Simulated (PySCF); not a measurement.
# C4H7BO: core binding energies at several levels of theory, part 2 of 4

PySCF 2.14.0. Atoms count from 0. Earlier steps stand in the parts before.

### Step 5. X-ray photoelectron lines: PBE0, X2C

The job: settings as JSON, then the geometry in Å.

```
{"job": {"kind": "xps", "xc": "PBE0"}, "charge": 0, "multiplicity": 1}
C      0.335628     2.440094     0.273289
C     -0.089855     1.311872     0.102228
B     -0.679495    -0.104068    -0.114873
C     -2.229734    -0.315405    -0.228474
O      0.131687    -1.180753    -0.204203
C      1.532419    -1.147457    -0.106237
H      0.709569     3.437059     0.424040
H     -2.494125    -1.367465    -0.405415
H     -2.648416     0.304033    -1.038669
H     -2.724975     0.026112     0.696343
H      1.911567    -0.124609     0.046916
H      1.968654    -1.560036    -1.028853
H      1.850015    -1.779821     0.737050
```

With the program's defaults for keys left out, this is: delta-SCF UKS PBE0, pcX-2 on the ionised atom, pcseg-1 elsewhere, spin-free X2C.

What it wrote:

```text
ground state, core basis on atom 0 (C), 150 functions
  cycle   1  E = -256.40146698  |g| = 5.84e-01
  cycle   2  E = -256.33112000  |g| = 8.39e-01
  cycle   3  E = -256.47165031  |g| = 1.57e-01
  cycle   4  E = -256.47679871  |g| = 4.79e-02
  cycle   5  E = -256.47712855  |g| = 3.17e-02
  cycle   6  E = -256.47737706  |g| = 3.29e-03
  cycle   7  E = -256.47737909  |g| = 8.48e-04
  cycle   8  E = -256.47737915  |g| = 1.58e-04
  E(ground) = -256.47751145 Eh
hole in C 1s of atom 0
  cycle   1  E = -245.24682848  |g| = 1.51e+00
  cycle   2  E = -244.30660821  |g| = 1.90e+00
  cycle   3  E = -245.65771507  |g| = 5.81e-01
  cycle   4  E = -245.77201513  |g| = 3.17e-01
  cycle   5  E = -245.81006171  |g| = 9.11e-02
  cycle   6  E = -245.81311027  |g| = 3.53e-02
  cycle   7  E = -245.81378484  |g| = 1.17e-02
  cycle   8  E = -245.81392662  |g| = 5.73e-03
  cycle   9  E = -245.81403093  |g| = 3.33e-03
  cycle  10  E = -245.81408053  |g| = 1.71e-03
  cycle  11  E = -245.81408450  |g| = 4.34e-04
  E(ion) = -245.81422525 Eh   <S^2> = 0.8045   hole on atom = 1.000   binding energy = 290.163 eV
ground state, core basis on atom 1 (C), 150 functions
  cycle   1  E = -256.47763484  |g| = 6.05e-02
  cycle   2  E = -256.47723507  |g| = 4.43e-02
  cycle   3  E = -256.47717739  |g| = 4.67e-02
  cycle   4  E = -256.47773602  |g| = 1.17e-03
  cycle   5  E = -256.47773517  |g| = 2.19e-04
  E(ground) = -256.47788589 Eh
hole in C 1s of atom 1
  cycle   1  E = -245.26499494  |g| = 1.51e+00
  cycle   2  E = -244.51728980  |g| = 1.84e+00
  cycle   3  E = -245.59569574  |g| = 7.15e-01
  cycle   4  E = -245.79457387  |g| = 2.25e-01
  cycle   5  E = -245.82067139  |g| = 4.04e-02
  cycle   6  E = -245.82156012  |g| = 2.06e-02
  cycle   7  E = -245.82181082  |g| = 9.11e-03
  cycle   8  E = -245.82193888  |g| = 5.48e-03
  cycle   9  E = -245.82206068  |g| = 2.98e-03
  cycle  10  E = -245.82209648  |g| = 9.36e-04
  cycle  11  E = -245.82209794  |g| = 3.20e-04
  E(ion) = -245.82220694 Eh   <S^2> = 0.8092   hole on atom = 1.000   binding energy = 289.956 eV
ground state, core basis on atom 2 (B), 150 functions
  cycle   1  E = -256.47131016  |g| = 4.72e-02
  cycle   2  E = -256.47132134  |g| = 1.67e-02
  cycle   3  E = -256.47132907  |g| = 1.57e-02
  cycle   4  E = -256.47137683  |g| = 6.34e-03
  cycle   5  E = -256.47138776  |g| = 7.42e-04
  cycle   6  E = -256.47138758  |g| = 1.23e-04
  E(ground) = -256.47152321 Eh
hole in B 1s of atom 2
  cycle   1  E = -248.85055564  |g| = 1.18e+00
  cycle   2  E = -247.99315350  |g| = 1.62e+00
  cycle   3  E = -249.11990957  |g| = 5.02e-01
  cycle   4  E = -249.20730356  |g| = 3.15e-01
  cycle   5  E = -249.25656962  |g| = 8.85e-02
  cycle   6  E = -249.26026287  |g| = 2.06e-02
  cycle   7  E = -249.26044626  |g| = 1.10e-02
  cycle   8  E = -249.26050436  |g| = 2.83e-03
  cycle   9  E = -249.26051950  |g| = 1.88e-03
  cycle  10  E = -249.26052835  |g| = 8.54e-04
  cycle  11  E = -249.26053058  |g| = 2.02e-04
  E(ion) = -249.26063549 Eh   <S^2> = 0.7747   hole on atom = 1.000   binding energy = 196.218 eV
ground state, core basis on atom 3 (C), 150 functions
  cycle   1  E = -256.47306934  |g| = 5.77e-02
  cycle   2  E = -256.47304185  |g| = 1.65e-02
  cycle   3  E = -256.47298344  |g| = 2.34e-02
  cycle   4  E = -256.47309535  |g| = 3.39e-03
  cycle   5  E = -256.47309895  |g| = 6.91e-04
  cycle   6  E = -256.47309848  |g| = 7.28e-05
  E(ground) = -256.47314834 Eh
hole in C 1s of atom 3
  cycle   1  E = -245.28450777  |g| = 1.51e+00
  cycle   2  E = -245.02600030  |g| = 1.50e+00
  cycle   3  E = -245.79475696  |g| = 2.99e-01
  cycle   4  E = -245.79538965  |g| = 2.79e-01
  cycle   5  E = -245.83460921  |g| = 3.40e-02
  cycle   6  E = -245.83506570  |g| = 1.80e-02
  cycle   7  E = -245.83519394  |g| = 4.31e-03
  cycle   8  E = -245.83520445  |g| = 1.57e-03
  cycle   9  E = -245.83520676  |g| = 4.70e-04
  E(ion) = -245.83527727 Eh   <S^2> = 0.7618   hole on atom = 1.000   binding energy = 289.471 eV
ground state, core basis on atom 4 (O), 150 functions
  cycle   1  E = -256.50321588  |g| = 9.07e-02
  cycle   2  E = -256.50300534  |g| = 4.42e-02
  cycle   3  E = -256.50295858  |g| = 4.76e-02
  cycle   4  E = -256.50335721  |g| = 4.20e-03
  cycle   5  E = -256.50336122  |g| = 1.52e-03
  cycle   6  E = -256.50336236  |g| = 2.54e-04
  E(ground) = -256.50337762 Eh
hole in O 1s of atom 4
  cycle   1  E = -235.90847963  |g| = 2.24e+00
  cycle   2  E = -235.56410599  |g| = 2.11e+00
  cycle   3  E = -236.65333572  |g| = 4.28e-01
  cycle   4  E = -236.62891782  |g| = 4.34e-01
  cycle   5  E = -236.73441212  |g| = 5.96e-02
  cycle   6  E = -236.73600760  |g| = 1.63e-02
  cycle   7  E = -236.73615221  |g| = 2.16e-03
  cycle   8  E = -236.73615464  |g| = 8.13e-04
  cycle   9  E = -236.73615524  |g| = 3.23e-04
  E(ion) = -236.73610684 Eh   <S^2> = 0.7581   hole on atom = 1.000   binding energy = 537.895 eV
ground state, core basis on atom 5 (C), 150 functions
  cycle   1  E = -256.47478944  |g| = 8.23e-02
  cycle   2  E = -256.47368740  |g| = 9.80e-02
  cycle   3  E = -256.47533912  |g| = 2.09e-02
  cycle   4  E = -256.47541752  |g| = 4.53e-03
  cycle   5  E = -256.47542241  |g| = 1.02e-03
  cycle   6  E = -256.47542235  |g| = 2.54e-04
  E(ground) = -256.47542616 Eh
hole in C 1s of atom 5
  cycle   1  E = -245.20665194  |g| = 1.50e+00
  cycle   2  E = -244.25472984  |g| = 1.95e+00
  cycle   3  E = -245.66521626  |g| = 4.21e-01
  cycle   4  E = -245.71903995  |g| = 2.74e-01
  cycle   5  E = -245.74677096  |g| = 9.18e-02
  cycle   6  E = -245.74972745  |g| = 4.88e-02
  cycle   7  E = -245.75091737  |g| = 9.98e-03
  cycle   8  E = -245.75096469  |g| = 2.54e-03
  cycle   9  E = -245.75097138  |g| = 1.22e-03
  cycle  10  E = -245.75097313  |g| = 5.34e-04
  cycle  11  E = -245.75097315  |g| = 1.30e-04
  E(ion) = -245.75091888 Eh   <S^2> = 0.7648   hole on atom = 1.000   binding energy = 291.829 eV
```

Run time: 48 s. Hardware: 1 thread of Arm Neoverse V1, shared host; peak memory 0.57 GiB.

The holes in one table. −ε is the ground-state orbital energy:

| hole | stands for | environment | ΔSCF (eV) | −ε (eV) | ⟨S²⟩ |
| --- | --- | --- | --- | --- | --- |
| C1s on C0 | C0 | terminal alkyne carbon | 290.16 | 278.6 | 0.805 |
| C1s on C1 | C1 | alkyne carbon | 289.96 | 278.1 | 0.809 |
| B1s on B2 | B2 | boron bonded to 2 C, O | 196.22 | 185.3 | 0.775 |
| C1s on C3 | C3 | methyl carbon bonded to B | 289.47 | 277.5 | 0.762 |
| O1s on O4 | O4 | oxygen bonded to C, B | 537.89 | 523.6 | 0.758 |
| C1s on C5 | C5 | methyl carbon bonded to O | 291.83 | 279.7 | 0.765 |

### Step 6. Core-electron binding energies: PBE, X2C

The job, as its differences from that of step 5:

```diff
@@ -1,2 +1,2 @@
-{"job": {"kind": "xps", "xc": "PBE0"}, "charge": 0, "multiplicity": 1}
+{"job": {"kind": "xps", "xc": "PBE"}, "charge": 0, "multiplicity": 1}
 C      0.335628     2.440094     0.273289
```

Level: delta-SCF UKS PBE, pcX-2 on the ionised atom, pcseg-1 elsewhere, spin-free X2C.

What it wrote:

```text
ground state, core basis on atom 0 (C), 150 functions
  cycle   1  E = -256.33021883  |g| = 7.28e-01
  cycle   2  E = -255.99006976  |g| = 1.43e+00
  cycle   3  E = -256.41877848  |g| = 3.86e-01
  cycle   4  E = -256.45290985  |g| = 1.16e-01
  cycle   5  E = -256.45406348  |g| = 9.40e-02
  cycle   6  E = -256.45627994  |g| = 9.96e-03
  cycle   7  E = -256.45630168  |g| = 3.08e-03
  cycle   8  E = -256.45630485  |g| = 7.71e-04
  cycle   9  E = -256.45630422  |g| = 2.06e-04
  E(ground) = -256.45647008 Eh
hole in C 1s of atom 0
  cycle   1  E = -245.24200739  |g| = 1.52e+00
  cycle   2  E = -241.19980860  |g| = 2.84e+00
  cycle   3  E = -245.27068338  |g| = 1.05e+00
  cycle   4  E = -245.52401229  |g| = 8.13e-01
  cycle   5  E = -245.75061418  |g| = 3.46e-01
  cycle   6  E = -245.80614283  |g| = 9.49e-02
  cycle   7  E = -245.81014180  |g| = 4.23e-02
  cycle   8  E = -245.81083815  |g| = 1.54e-02
  cycle   9  E = -245.81094844  |g| = 5.17e-03
  cycle  10  E = -245.81096526  |g| = 1.69e-03
  cycle  11  E = -245.81096815  |g| = 9.86e-04
  cycle  12  E = -245.81096960  |g| = 4.99e-04
  E(ion) = -245.81115023 Eh   <S^2> = 0.7819   hole on atom = 1.000   binding energy = 289.674 eV
ground state, core basis on atom 1 (C), 150 functions
  cycle   1  E = -256.45637724  |g| = 7.56e-02
  cycle   2  E = -256.45478989  |g| = 8.20e-02
  cycle   3  E = -256.45437206  |g| = 9.05e-02
  cycle   4  E = -256.45652243  |g| = 7.89e-03
  cycle   5  E = -256.45653958  |g| = 1.74e-03
  cycle   6  E = -256.45654042  |g| = 4.09e-04
  E(ground) = -256.45673577 Eh
hole in C 1s of atom 1
  cycle   1  E = -245.25857891  |g| = 1.52e+00
  cycle   2  E = -243.17019195  |g| = 2.45e+00
  cycle   3  E = -245.57683091  |g| = 7.15e-01
  cycle   4  E = -245.58178972  |g| = 7.49e-01
  cycle   5  E = -245.78967593  |g| = 2.39e-01
  cycle   6  E = -245.80776860  |g| = 1.36e-01
  cycle   7  E = -245.81659299  |g| = 3.52e-02
  cycle   8  E = -245.81715872  |g| = 8.91e-03
  cycle   9  E = -245.81721216  |g| = 2.39e-03
  cycle  10  E = -245.81722099  |g| = 1.41e-03
  cycle  11  E = -245.81722488  |g| = 5.74e-04
  cycle  12  E = -245.81722542  |g| = 2.59e-04
  E(ion) = -245.81736856 Eh   <S^2> = 0.7838   hole on atom = 1.000   binding energy = 289.512 eV
ground state, core basis on atom 2 (B), 150 functions
  cycle   1  E = -256.45025280  |g| = 5.74e-02
  cycle   2  E = -256.45018727  |g| = 2.37e-02
  cycle   3  E = -256.45002035  |g| = 3.51e-02
  cycle   4  E = -256.45025474  |g| = 1.62e-02
  cycle   5  E = -256.45032606  |g| = 2.38e-03
  cycle   6  E = -256.45032735  |g| = 3.71e-04
  E(ground) = -256.45051595 Eh
hole in B 1s of atom 2
  cycle   1  E = -248.84451920  |g| = 1.19e+00
  cycle   2  E = -247.06624003  |g| = 2.10e+00
  cycle   3  E = -248.99462899  |g| = 6.81e-01
  cycle   4  E = -249.06754464  |g| = 5.87e-01
  cycle   5  E = -249.24342447  |g| = 1.91e-01
  cycle   6  E = -249.25965966  |g| = 5.80e-02
  cycle   7  E = -249.26086360  |g| = 3.61e-02
  cycle   8  E = -249.26141838  |g| = 8.87e-03
  cycle   9  E = -249.26145392  |g| = 2.97e-03
  cycle  10  E = -249.26145771  |g| = 8.01e-04
  cycle  11  E = -249.26145865  |g| = 2.38e-04
  E(ion) = -249.26161036 Eh   <S^2> = 0.7718   hole on atom = 1.000   binding energy = 195.620 eV
ground state, core basis on atom 3 (C), 150 functions
  cycle   1  E = -256.45232559  |g| = 7.22e-02
  cycle   2  E = -256.45216424  |g| = 3.06e-02
  cycle   3  E = -256.45161412  |g| = 5.77e-02
  cycle   4  E = -256.45232905  |g| = 1.34e-02
  cycle   5  E = -256.45237158  |g| = 2.81e-03
  cycle   6  E = -256.45237368  |g| = 3.24e-04
  E(ground) = -256.45242548 Eh
hole in C 1s of atom 3
  cycle   1  E = -245.27486406  |g| = 1.52e+00
  cycle   2  E = -244.45474058  |g| = 1.92e+00
  cycle   3  E = -245.68875062  |g| = 5.29e-01
  cycle   4  E = -245.60389689  |g| = 6.33e-01
  cycle   5  E = -245.82253567  |g| = 1.07e-01
  cycle   6  E = -245.82628876  |g| = 6.86e-02
  cycle   7  E = -245.82805185  |g| = 1.87e-02
  cycle   8  E = -245.82823221  |g| = 3.20e-03
  cycle   9  E = -245.82823677  |g| = 7.86e-04
  cycle  10  E = -245.82823727  |g| = 2.46e-04
  E(ion) = -245.82832407 Eh   <S^2> = 0.7598   hole on atom = 1.000   binding energy = 289.097 eV
ground state, core basis on atom 4 (O), 150 functions
  cycle   1  E = -256.48109791  |g| = 1.14e-01
  cycle   2  E = -256.47997189  |g| = 8.51e-02
  cycle   3  E = -256.47942547  |g| = 9.98e-02
  cycle   4  E = -256.48122136  |g| = 2.02e-02
  cycle   5  E = -256.48132854  |g| = 2.38e-03
  cycle   6  E = -256.48132944  |g| = 4.97e-04
  E(ground) = -256.48134431 Eh
hole in O 1s of atom 4
  cycle   1  E = -235.89330100  |g| = 2.26e+00
  cycle   2  E = -233.50783040  |g| = 2.99e+00
  cycle   3  E = -236.19428326  |g| = 9.39e-01
  cycle   4  E = -236.32177856  |g| = 7.94e-01
  cycle   5  E = -236.58016433  |g| = 5.05e-01
  cycle   6  E = -236.72045493  |g| = 8.08e-02
  cycle   7  E = -236.72316095  |g| = 2.50e-02
  cycle   8  E = -236.72338521  |g| = 8.73e-03
  cycle   9  E = -236.72342529  |g| = 2.83e-03
  cycle  10  E = -236.72342844  |g| = 9.94e-04
  cycle  11  E = -236.72342928  |g| = 1.61e-04
  E(ion) = -236.72336442 Eh   <S^2> = 0.7565   hole on atom = 1.000   binding energy = 537.642 eV
ground state, core basis on atom 5 (C), 150 functions
  cycle   1  E = -256.45365753  |g| = 9.60e-02
  cycle   2  E = -256.45041265  |g| = 1.47e-01
  cycle   3  E = -256.45408818  |g| = 4.04e-02
  cycle   4  E = -256.45437222  |g| = 1.25e-02
  cycle   5  E = -256.45441236  |g| = 8.33e-04
  cycle   6  E = -256.45441136  |g| = 5.86e-04
  cycle   7  E = -256.45441285  |g| = 2.30e-04
  E(ground) = -256.45441982 Eh
hole in C 1s of atom 5
  cycle   1  E = -245.19887830  |g| = 1.51e+00
  cycle   2  E = -242.42679754  |g| = 2.62e+00
  cycle   3  E = -245.07196328  |g| = 1.18e+00
  cycle   4  E = -245.62583247  |g| = 5.58e-01
  cycle   5  E = -245.71350586  |g| = 2.52e-01
  cycle   6  E = -245.71277648  |g| = 2.48e-01
  cycle   7  E = -245.74531369  |g| = 3.42e-02
  cycle   8  E = -245.74595548  |g| = 5.36e-03
  cycle   9  E = -245.74596726  |g| = 2.12e-03
  cycle  10  E = -245.74596978  |g| = 5.77e-04
  cycle  11  E = -245.74596960  |g| = 2.56e-04
  E(ion) = -245.74589714 Eh   <S^2> = 0.7621   hole on atom = 1.000   binding energy = 291.394 eV
```

It took 26 s on 1 thread of Arm Neoverse V1, shared host; peak memory 0.57 GiB.

Binding energies by hole, beside the orbital energy of the ground state; the difference holds orbital relaxation and, for a density functional, its self-interaction error:

| hole | stands for | environment | ΔSCF (eV) | −ε (eV) | ⟨S²⟩ |
| --- | --- | --- | --- | --- | --- |
| C1s on C0 | C0 | terminal alkyne carbon | 289.67 | 269.3 | 0.782 |
| C1s on C1 | C1 | alkyne carbon | 289.51 | 268.8 | 0.784 |
| B1s on B2 | B2 | boron bonded to 2 C, O | 195.62 | 177.6 | 0.772 |
| C1s on C3 | C3 | methyl carbon bonded to B | 289.10 | 268.3 | 0.760 |
| O1s on O4 | O4 | oxygen bonded to C, B | 537.64 | 511.2 | 0.757 |
| C1s on C5 | C5 | methyl carbon bonded to O | 291.39 | 270.4 | 0.762 |

### Step 7. Core-electron binding energies: HF, X2C

The job, as its differences from that of step 6:

```diff
@@ -1,2 +1,2 @@
-{"job": {"kind": "xps", "xc": "PBE"}, "charge": 0, "multiplicity": 1}
+{"job": {"kind": "xps", "xc": "HF"}, "charge": 0, "multiplicity": 1}
 C      0.335628     2.440094     0.273289
```

Level: delta-SCF UKS HF, pcX-2 on the ionised atom, pcseg-1 elsewhere, spin-free X2C.

What it wrote:

```text
ground state, core basis on atom 0 (C), 150 functions
  cycle   1  E = -255.07810206  |g| = 5.44e-01
  cycle   2  E = -255.15210230  |g| = 2.61e-01
  cycle   3  E = -255.16537612  |g| = 7.95e-02
  cycle   4  E = -255.16707431  |g| = 1.43e-02
  cycle   5  E = -255.16714197  |g| = 3.50e-03
  cycle   6  E = -255.16714963  |g| = 1.71e-03
  cycle   7  E = -255.16715176  |g| = 9.14e-04
  cycle   8  E = -255.16715283  |g| = 4.94e-04
  E(ground) = -255.16715283 Eh
hole in C 1s of atom 0
  cycle   1  E = -243.91861506  |g| = 1.49e+00
  cycle   2  E = -244.15807306  |g| = 9.64e-01
  cycle   3  E = -244.46437218  |g| = 2.10e-01
  cycle   4  E = -244.48380996  |g| = 5.34e-02
  cycle   5  E = -244.48615066  |g| = 2.81e-02
  cycle   6  E = -244.48820536  |g| = 2.60e-02
  cycle   7  E = -244.49073750  |g| = 2.38e-02
  cycle   8  E = -244.49682218  |g| = 1.77e-02
  cycle   9  E = -244.49865830  |g| = 4.66e-03
  cycle  10  E = -244.49863455  |g| = 4.09e-03
  cycle  11  E = -244.49869500  |g| = 1.25e-03
  cycle  12  E = -244.49869728  |g| = 8.61e-04
  cycle  13  E = -244.49870030  |g| = 2.29e-04
  E(ion) = -244.49870030 Eh   <S^2> = 1.2235   hole on atom = 1.000   binding energy = 290.303 eV
ground state, core basis on atom 1 (C), 150 functions
  cycle   1  E = -255.16773923  |g| = 2.58e-02
  cycle   2  E = -255.16779654  |g| = 7.43e-03
  cycle   3  E = -255.16780586  |g| = 5.19e-03
  cycle   4  E = -255.16781211  |g| = 4.25e-04
  E(ground) = -255.16781211 Eh
hole in C 1s of atom 1
  cycle   1  E = -243.94367896  |g| = 1.49e+00
  cycle   2  E = -244.16396331  |g| = 9.68e-01
  cycle   3  E = -244.47633344  |g| = 2.29e-01
  cycle   4  E = -244.49852628  |g| = 4.98e-02
  cycle   5  E = -244.50069530  |g| = 2.71e-02
  cycle   6  E = -244.50284016  |g| = 2.55e-02
  cycle   7  E = -244.50574934  |g| = 2.38e-02
  cycle   8  E = -244.51196828  |g| = 1.82e-02
  cycle   9  E = -244.51371955  |g| = 1.29e-02
  cycle  10  E = -244.51357665  |g| = 1.03e-02
  cycle  11  E = -244.51412953  |g| = 1.24e-03
  cycle  12  E = -244.51412920  |g| = 9.12e-04
  cycle  13  E = -244.51413215  |g| = 4.36e-04
  E(ion) = -244.51413215 Eh   <S^2> = 1.2551   hole on atom = 1.000   binding energy = 289.901 eV
ground state, core basis on atom 2 (B), 150 functions
  cycle   1  E = -255.16111950  |g| = 2.89e-02
  cycle   2  E = -255.16125379  |g| = 5.38e-03
  cycle   3  E = -255.16126105  |g| = 2.25e-03
  cycle   4  E = -255.16126221  |g| = 5.66e-04
  cycle   5  E = -255.16126231  |g| = 2.40e-04
  E(ground) = -255.16126231 Eh
hole in B 1s of atom 2
  cycle   1  E = -247.52755207  |g| = 1.16e+00
  cycle   2  E = -247.76207821  |g| = 5.87e-01
  cycle   3  E = -247.90299807  |g| = 1.93e-01
  cycle   4  E = -247.91986219  |g| = 4.81e-02
  cycle   5  E = -247.92120810  |g| = 1.58e-02
  cycle   6  E = -247.92159306  |g| = 9.25e-03
  cycle   7  E = -247.92180905  |g| = 6.12e-03
  cycle   8  E = -247.92195707  |g| = 4.43e-03
  cycle   9  E = -247.92206279  |g| = 3.54e-03
  cycle  10  E = -247.92213601  |g| = 2.54e-03
  cycle  11  E = -247.92219315  |g| = 2.10e-03
  cycle  12  E = -247.92222094  |g| = 1.95e-03
  cycle  13  E = -247.92224751  |g| = 1.89e-03
  cycle  14  E = -247.92228919  |g| = 1.81e-03
  cycle  15  E = -247.92242798  |g| = 1.51e-03
  cycle  16  E = -247.92251964  |g| = 1.13e-03
  cycle  17  E = -247.92254147  |g| = 8.96e-04
  cycle  18  E = -247.92255619  |g| = 6.70e-04
  cycle  19  E = -247.92255685  |g| = 5.54e-04
  cycle  20  E = -247.92256231  |g| = 2.54e-04
  E(ion) = -247.92256231 Eh   <S^2> = 0.8866   hole on atom = 1.000   binding energy = 196.975 eV
ground state, core basis on atom 3 (C), 150 functions
  cycle   1  E = -255.16238002  |g| = 2.31e-02
  cycle   2  E = -255.16241898  |g| = 4.26e-03
  cycle   3  E = -255.16242168  |g| = 2.53e-03
  cycle   4  E = -255.16242298  |g| = 3.71e-04
  E(ground) = -255.16242298 Eh
hole in C 1s of atom 3
  cycle   1  E = -243.96540024  |g| = 1.49e+00
  cycle   2  E = -244.33973678  |g| = 7.19e-01
  cycle   3  E = -244.50792049  |g| = 9.81e-02
  cycle   4  E = -244.51175851  |g| = 2.88e-02
  cycle   5  E = -244.51227767  |g| = 1.59e-02
  cycle   6  E = -244.51267849  |g| = 8.17e-03
  cycle   7  E = -244.51283413  |g| = 3.20e-03
  cycle   8  E = -244.51284887  |g| = 1.20e-03
  cycle   9  E = -244.51285103  |g| = 4.44e-04
  E(ion) = -244.51285103 Eh   <S^2> = 0.7816   hole on atom = 1.000   binding energy = 289.790 eV
ground state, core basis on atom 4 (O), 150 functions
  cycle   1  E = -255.19667680  |g| = 3.85e-02
  cycle   2  E = -255.19681914  |g| = 7.40e-03
  cycle   3  E = -255.19682803  |g| = 4.29e-03
  cycle   4  E = -255.19683130  |g| = 4.96e-04
  E(ground) = -255.19683130 Eh
hole in O 1s of atom 4
  cycle   1  E = -234.61329873  |g| = 2.21e+00
  cycle   2  E = -235.13820131  |g| = 1.17e+00
  cycle   3  E = -235.43052717  |g| = 1.06e-01
  cycle   4  E = -235.43395049  |g| = 2.68e-02
  cycle   5  E = -235.43434062  |g| = 1.56e-02
  cycle   6  E = -235.43453611  |g| = 6.20e-03
  cycle   7  E = -235.43457845  |g| = 1.98e-03
  cycle   8  E = -235.43458347  |g| = 6.82e-04
  cycle   9  E = -235.43458436  |g| = 3.55e-04
  E(ion) = -235.43458436 Eh   <S^2> = 0.7681   hole on atom = 1.000   binding energy = 537.758 eV
ground state, core basis on atom 5 (C), 150 functions
  cycle   1  E = -255.16477392  |g| = 4.50e-02
  cycle   2  E = -255.16495530  |g| = 2.76e-02
  cycle   3  E = -255.16508656  |g| = 2.78e-03
  cycle   4  E = -255.16508846  |g| = 5.43e-04
  cycle   5  E = -255.16508857  |g| = 2.83e-04
  E(ground) = -255.16508857 Eh
hole in C 1s of atom 5
  cycle   1  E = -243.87963786  |g| = 1.48e+00
  cycle   2  E = -244.23524446  |g| = 7.53e-01
  cycle   3  E = -244.41486521  |g| = 1.19e-01
  cycle   4  E = -244.42045720  |g| = 3.49e-02
  cycle   5  E = -244.42121202  |g| = 1.83e-02
  cycle   6  E = -244.42176372  |g| = 1.11e-02
  cycle   7  E = -244.42210648  |g| = 4.57e-03
  cycle   8  E = -244.42215792  |g| = 2.15e-03
  cycle   9  E = -244.42216517  |g| = 1.12e-03
  cycle  10  E = -244.42216723  |g| = 5.67e-04
  cycle  11  E = -244.42216797  |g| = 2.49e-04
  E(ion) = -244.42216797 Eh   <S^2> = 0.7943   hole on atom = 1.000   binding energy = 292.330 eV
```

Wall time 28 s (1 thread of Arm Neoverse V1, shared host); peak memory 0.57 GiB.

Binding energies by hole, beside the orbital energy of the ground state; the difference holds orbital relaxation and, for a density functional, its self-interaction error:

| hole | stands for | environment | ΔSCF (eV) | −ε (eV) | ⟨S²⟩ |
| --- | --- | --- | --- | --- | --- |
| C1s on C0 | C0 | terminal alkyne carbon | 290.30 (doubtful) | 306.1 | 1.224 |
| C1s on C1 | C1 | alkyne carbon | 289.90 (doubtful) | 305.4 | 1.255 |
| B1s on B2 | B2 | boron bonded to 2 C, O | 196.98 (doubtful) | 207.7 | 0.887 |
| C1s on C3 | C3 | methyl carbon bonded to B | 289.79 | 304.7 | 0.782 |
| O1s on O4 | O4 | oxygen bonded to C, B | 537.76 | 560.1 | 0.768 |
| C1s on C5 | C5 | methyl carbon bonded to O | 292.33 | 307.1 | 0.794 |

Doubtful: the ion did not converge, its hole moved, or its ⟨S²⟩ is well above 0.75.

(Part 2 of 4 ends here.)
